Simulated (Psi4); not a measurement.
# GaH2O2F (SMILES [OH][Ga]([OH])[F]): TPSSh/6-31G(d) (spherical functions), part 2 of 2

Psi4 1.11. The steps go on from the part before.

### Step 3. The triplet

calc.in reads:

```
memory 2200 mb

molecule geom {
  0 3
  O     -0.297200     1.351000    -0.574800
  Ga    -0.068200    -0.342400    -0.117600
  O      0.794400    -0.842300     1.335300
  F     -0.722600    -1.588800    -1.144800
  H     -0.788800     1.459000    -1.392800
  H      1.124200    -0.100400     1.848500
  symmetry c1
}

set basis 6-31G*
set reference uks
set puream true
set e_convergence 1e-09
set d_convergence 1e-08
set scf_type pk
set dft_radial_points 99
set dft_spherical_points 590
set maxiter 100

energy_value, wavefunction = gradient("tpssh", return_wfn=True)
oeprop(wavefunction, "QUADRUPOLE", "LOWDIN_CHARGES", "WIBERG_LOWDIN_INDICES", title="TPSSH")
print_variables()
```

Started as:

```
$ psi4 -i calc.in -o calc.out -n 1
```

calc.out:

```text
Psi4 1.11 release

gradient() will perform analytic gradient computation.

   => Loading Basis Set <=

    Name: 6-31G*
    Role: ORBITAL
    Keyword: BASIS

         ---------------------------------------------------------
                                   SCF
                              UKS Reference
                        1 Threads,   2098 MiB Core
         ---------------------------------------------------------

  ==> Geometry <==

    Molecular point group: c1
    Full point group: C1

    Geometry (in Angstrom), charge = 0, multiplicity = 3:

       Center              X                  Y                   Z               Mass
    ------------   -----------------  -----------------  -----------------  -----------------
         O           -0.214051312974     1.714152076786    -0.433475487294    15.994914619570
         GA           0.014948687026     0.020752076786     0.023724512706    68.925573500000
         O            0.877548687026    -0.479147923214     1.476624512706    15.994914619570
         F           -0.639451312974    -1.225647923214    -1.003475487294    18.998403162730
         H           -0.705651312974     1.822152076786    -1.251475487294     1.007825032230
         H            1.207348687026     0.262752076786     1.989824512706     1.007825032230

  Running in c1 symmetry.

  Rotational constants: A =      0.20421  B =      0.19710  C =      0.10030 [cm^-1]
  Rotational constants: A =   6122.05306  B =   5908.83361  C =   3006.77701 [MHz]
  Nuclear repulsion =  297.914371308642558

  Charge       = 0
  Multiplicity = 3
  Electrons    = 58
  Nalpha       = 30
  Nbeta        = 28

  ==> Algorithm <==

  SCF Algorithm Type is PK.
  DIIS enabled.
  MOM disabled.
  Fractional occupation disabled.
  Guess Type is SAD.
  Energy threshold   = 1.00e-09
  Density threshold  = 1.00e-08
  Integral threshold = 1.00e-12

  ==> Primary Basis <==

  Basis Set: 6-31G*
    Blend: 6-31G*
    Number of shells: 34
    Number of basis functions: 78
    Number of Cartesian functions: 84
    Spherical Harmonics?: true
    Max angular momentum: 2

  ==> DFT Potential <==

   => LibXC <=

    Version 7.1.2

   => Composite Functional: TPSSH <=

    TPSSh Hyb-GGA Exchange-Correlation Functional

    Deriv               =              1
    GGA                 =           TRUE
    Meta                =           TRUE

    Exchange Hybrid     =           TRUE
    MP2 Hybrid          =          FALSE

   => Exchange Functionals <=

    0.9000   Tao, Perdew, Staroverov & Scuseria

   => Exact (HF) Exchange <=

    0.1000               HF

   => Correlation Functionals <=

    1.0000   Tao, Perdew, Staroverov & Scuseria

   => LibXC Density Thresholds  <==

    XC_HYB_MGGA_XC_TPSSH:  1.00E-15

   => Molecular Quadrature <=

    Radial Scheme          =       TREUTLER
    Pruning Scheme         =           NONE
    Nuclear Scheme         =       TREUTLER

    Blocking Scheme        =         OCTREE
    BS radius alpha        =              1
    Pruning alpha          =              1
    Radial Points          =             99
    Spherical Points       =            590
    Total Points           =         337321
    Total Blocks           =           2469
    Max Points             =            256
    Max Functions          =             76
    Weights Tolerance      =       1.00E-15

  ==> Integral Setup <==

  Using in-core PK algorithm.
   Calculation information:
      Number of atoms:                   6
      Number of AO shells:              34
      Number of primitives:             96
      Number of atomic orbitals:        84
      Number of basis functions:        78

      Integral cutoff                 1.00e-12
      Number of threads:                 1

  Performing in-core PK
  Using 9495642 doubles for integral storage.
  We computed 157840 shell quartets total.
  Whereas there are 177310 unique shell quartets.

  ==> DiskJK: Disk-Based J/K Matrices <==

    J tasked:                  Yes
    K tasked:                  Yes
    wK tasked:                  No
    Memory [MiB]:              282
    Schwarz Cutoff:          1E-12

  Cached 50.0% of DFT collocation blocks in 0.679 [GiB].

  Minimum eigenvalue in the overlap matrix is 1.7816309202E-02.
  Reciprocal condition number of the overlap matrix is 4.7408145508E-03.
    Using symmetric orthogonalization.

  ==> Pre-Iterations <==

  SCF Guess: Superposition of Atomic Densities via on-the-fly atomic UHF (no occupation information).

   -------------------------
    Irrep   Nso     Nmo
   -------------------------
     A         78      78
   -------------------------
    Total      78      78
   -------------------------

  ==> Iterations <==

                        Total Energy        Delta E     RMS |[F,P]|

   @UKS iter SAD: -2172.60442622446271   -2.17260e+03   0.00000e+00
   @UKS iter   1: -2173.93016288263607   -1.32574e+00   3.89662e-02 ADIIS/DIIS
   @UKS iter   2: -2124.47375189611830    4.94564e+01   9.66543e-02 ADIIS/DIIS
   @UKS iter   3: -2173.43883306766338   -4.89651e+01   4.68669e-02 ADIIS/DIIS
   @UKS iter   4: -2175.79356004956389   -2.35473e+00   5.93623e-03 ADIIS/DIIS
   @UKS iter   5: -2175.31792788822213    4.75632e-01   1.41879e-02 ADIIS/DIIS
   @UKS iter   6: -2175.88395929805029   -5.66031e-01   2.76823e-03 ADIIS/DIIS
   @UKS iter   7: -2175.90321822408760   -1.92589e-02   1.14673e-03 ADIIS/DIIS
   @UKS iter   8: -2175.89363137454347    9.58685e-03   2.08525e-03 ADIIS/DIIS
   @UKS iter   9: -2175.90657680649247   -1.29454e-02   4.91342e-04 ADIIS/DIIS
   @UKS iter  10: -2175.90655271754486    2.40889e-05   4.77497e-04 ADIIS/DIIS
   @UKS iter  11: -2175.90714073964409   -5.88022e-04   2.15957e-04 ADIIS/DIIS
   @UKS iter  12: -2175.90725640604478   -1.15666e-04   9.61412e-05 DIIS
   @UKS iter  13: -2175.90728306886695   -2.66628e-05   2.88486e-05 DIIS
   @UKS iter  14: -2175.90728566090365   -2.59204e-06   3.17135e-06 DIIS
   @UKS iter  15: -2175.90728567690621   -1.60026e-08   2.31789e-06 DIIS
   @UKS iter  16: -2175.90728569407020   -1.71640e-08   7.51511e-08 DIIS
   @UKS iter  17: -2175.90728569410112   -3.09228e-11   9.40397e-08 DIIS
   @UKS iter  18: -2175.90728569412840   -2.72848e-11   1.04712e-08 DIIS
   @UKS iter  19: -2175.90728569412977   -1.36424e-12   4.17781e-09 DIIS
  Energy and wave function converged.
[... 8 lines left out ...]
   @Spin Contamination Metric:   9.216541424E-03
   @S^2 Expected:                2.000000000E+00
   @S^2 Observed:                2.009216541E+00
   @S   Expected:                1.000000000E+00
   @S   Observed:                1.000000000E+00
[... 37 lines left out ...]
    Final Occupation by Irrep:
[... 6 lines left out ...]
  @UKS Final Energy: -2175.90728569412977
[... 3 lines left out ...]
    Nuclear Repulsion Energy =            297.9143713086425578
    One-Electron Energy =               -3624.5491605603456264
    Two-Electron Energy =                1244.0880410550876150
    DFT Exchange-Correlation Energy =     -93.3605374975142297
    Empirical Dispersion Energy =           0.0000000000000000
    VV10 Nonlocal Energy =                  0.0000000000000000
    Total Energy =                      -2175.9072856941297687
[... 23 lines left out ...]
 Dipole X            :         -0.7344540            0.9789232            0.2444692
 Dipole Y            :         -1.8833501            2.9808926            1.0975426
 Dipole Z            :         -1.1319606            1.4885783            0.3566177
[... 95 lines left out ...]
    Weights Tolerance      =       1.00E-15
[... 11 lines left out ...]
	total time  =          5 seconds =       0.08 minutes

Properties will be evaluated at   0.000000,   0.000000,   0.000000 [a0]

Properties computed using the TPSSH density matrix

 Multipole Moments:

 ------------------------------------------------------------------------------------
     Multipole            Electronic (a.u.)      Nuclear  (a.u.)        Total (a.u.)
 ------------------------------------------------------------------------------------

 L = 1.  Multiply by 2.5417464519 to convert [e a0] to [Debye]
 Dipole X            :         -0.7344540            0.9789232            0.2444692
 Dipole Y            :         -1.8833501            2.9808926            1.0975426
 Dipole Z            :         -1.1319606            1.4885783            0.3566177
 Magnitude           :                                                    1.1796360

 L = 2.  Multiply by 1.3450342976 to convert [e a0^2] to [Debye ang]
 Quadrupole XX       :        -66.9769368           43.4595773          -23.5173595
 Quadrupole XY       :         -0.5541145           -0.7299665           -1.2840810
 Quadrupole XZ       :        -70.5245275           72.0653101            1.5407826
[... 5 lines of this table left out ...]
 Traceless ZZ        :        -12.7829674           15.0804732            2.2975059

 ------------------------------------------------------------------------------------
  Lowdin Charges: (a.u.)
   Center  Symbol    Alpha    Beta     Spin     Total
       1     O     4.42020  3.81210  0.60810 -0.23230
       2    GA    15.81400 15.16051  0.65350  0.02549
       3     O     4.42213  3.79923  0.62290 -0.22136
       4     F     4.64430  4.59026  0.05404 -0.23456
       5     H     0.34833  0.31817  0.03016  0.33351
       6     H     0.35104  0.31974  0.03131  0.32922

  Total alpha = 30.00000, Total beta = 28.00000, Total charge =  0.00000

  Wiberg Bond Indices using Orthogonal Lowdin Orbitals:

  Total Bond Index:
  Irrep: 1 Size: 6 x 6

                 1                   2                   3                   4                   5

    1     0.00000000000000     1.19025459077976     0.39690002561651     0.03324155516520     0.81774981942354
    2     1.19025459077976     0.00000000000000     1.20523732804445     1.35055096777378     0.09308472907805
    3     0.39690002561651     1.20523732804445     0.00000000000000     0.02846149339185     0.00567676094480
    4     0.03324155516520     1.35055096777378     0.02846149339185     0.00000000000000     0.00467102691955
    5     0.81774981942354     0.09308472907805     0.00567676094480     0.00467102691955     0.00000000000000
    6     0.00630610929605     0.10206360499678     0.81635109957969     0.00489933369026     0.00294317560305

                 6

    1     0.00630610929605
    2     0.10206360499678
    3     0.81635109957969
    4     0.00489933369026
    5     0.00294317560305
    6     0.00000000000000

  Alpha Contribution:
  Irrep: 1 Size: 6 x 6

                 1                   2                   3                   4                   5

    1     0.00000000000000     0.57732606343771     0.01411139742589     0.01376648748234     0.39684157687370
    2     0.57732606343771     0.00000000000000     0.58471524564650     0.66201768286648     0.07372908452957
    3     0.01411139742589     0.58471524564650     0.00000000000000     0.01232924730455     0.00445000180080
    4     0.01376648748234     0.66201768286648     0.01232924730455     0.00000000000000     0.00362263667356
    5     0.39684157687370     0.07372908452957     0.00445000180080     0.00362263667356     0.00000000000000
    6     0.00587396977123     0.08272865440350     0.39423651388126     0.00362058953837     0.00292913174673

                 6

    1     0.00587396977123
    2     0.08272865440350
    3     0.39423651388126
    4     0.00362058953837
    5     0.00292913174673
    6     0.00000000000000

  Beta Contribution:
  Irrep: 1 Size: 6 x 6

                 1                   2                   3                   4                   5

    1     0.00000000000000     0.61292852734205     0.38278862819062     0.01947506768286     0.42090824254984
    2     0.61292852734205     0.00000000000000     0.62052208239795     0.68853328490730     0.01935564454848
    3     0.38278862819062     0.62052208239795     0.00000000000000     0.01613224608730     0.00122675914400
    4     0.01947506768286     0.68853328490730     0.01613224608730     0.00000000000000     0.00104839024599
    5     0.42090824254984     0.01935564454848     0.00122675914400     0.00104839024599     0.00000000000000
    6     0.00043213952482     0.01933495059327     0.42211458569843     0.00127874415189     0.00001404385633

                 6

    1     0.00043213952482
    2     0.01933495059327
    3     0.42211458569843
    4     0.00127874415189
    5     0.00001404385633
    6     0.00000000000000

  Atomic Valences:

 #  #
 Irrep: 1
      1:    2.444452100281060
      2:    3.941191220672817
      3:    2.452626707577304
      4:    1.421824376940642
      5:    0.924125511968992
      6:    0.932563323165839

  Variable Map:
  ----------------------------------------------------------------------------
  "CURRENT ENERGY"              =>   -2175.907285694130
  "CURRENT REFERENCE ENERGY"    =>   -2175.907285694130
  "DD SOLVATION ENERGY"         =>       0.000000000000
  "DFT FUNCTIONAL TOTAL ENERGY" =>   -2175.907285694130
  "DFT TOTAL ENERGY"            =>   -2175.907285694130
  "DFT VV10 ENERGY"             =>       0.000000000000
  "DFT XC ENERGY"               =>     -93.360537497514
  "GRID ELECTRONS ALPHA"        =>      30.000000356336
  "GRID ELECTRONS BETA"         =>      28.000000432608
  "GRID ELECTRONS TOTAL"        =>      58.000000788944
  "NUCLEAR REPULSION ENERGY"    =>     297.914371308643
  "ONE-ELECTRON ENERGY"         =>   -3624.549160560346
  "PCM POLARIZATION ENERGY"     =>       0.000000000000
  "PE ENERGY"                   =>       0.000000000000
  "SCF ITERATION ENERGY"        =>   -2175.907285694130
  "SCF ITERATIONS"              =>      19.000000000000
  "SCF TOTAL ENERGY"            =>   -2175.907285694130
  "TWO-ELECTRON ENERGY"         =>    1244.088041055088
  "XC GRID RADIAL POINTS"       =>      99.000000000000
  "XC GRID SPHERICAL POINTS"    =>     590.000000000000
  "XC GRID TOTAL POINTS"        =>  337321.000000000000

  Array Variable Map:
  ----------------------------------------------------------------------------
  "CURRENT DIPOLE"              =>       0.244469174149 ... 0.356617723559 1 by 3
  "CURRENT GRADIENT"            =>      -0.005399560483 ... -0.016305489439 6 by 3
  "DFT TOTAL GRADIENT"          =>      -0.005399560483 ... -0.016305489439 6 by 3
  "SCF DIPOLE"                  =>       0.244469174149 ... 0.356617723559 1 by 3
  "SCF TOTAL ENERGIES"          =>   -2172.604426224463 ... -2175.907285694130 1 by 20
  "SCF TOTAL GRADIENT"          =>      -0.005399560483 ... -0.016305489439 6 by 3
  "TPSSH DIPOLE"                =>       0.244469174149 ... 0.356617723559 1 by 3
  "TPSSH QUADRUPOLE"            =>     -23.517359480833 ... -21.767167906762 1 by 6

    Psi4 run time: 0:00:44.24
```

It took 45 s on 1 thread of Intel Xeon 6975P-C (Granite Rapids), shared host; peak memory 1 GiB.

### Step 4. Results

This closing draws on all 2 parts.

At TPSSh/6-31G* (spherical functions):

| quantity | value |
| --- | --- |
| singlet: total energy | -2176.11017 Eh |
| singlet: dipole moment | 1.94 D |
| singlet: HOMO energy | -8.08 eV |
| singlet: LUMO energy | -1.69 eV |
| singlet: HOMO–LUMO gap | 6.39 eV |
| singlet: largest force on an atom | 0.767 eV/Å |
| triplet: total energy | -2175.90729 Eh |
| triplet: dipole moment | 3.00 D |
| triplet: HOMO energy (highest over α and β) | -3.17 eV |
| triplet: ⟨S²⟩ | 2.009 |
| triplet: largest force on an atom | 3.822 eV/Å |
| vertical energy of the triplet above the singlet | 5.521 eV |

What this shows: At this shape the triplet lies 5.52 eV (533 kJ/mol) above the singlet. The largest force (singlet) is 0.77 eV/Å: the shape isn't a stationary point for this species at this level. Mulliken charges (singlet) run from -0.70 on O1 to +0.94 on Ga2.
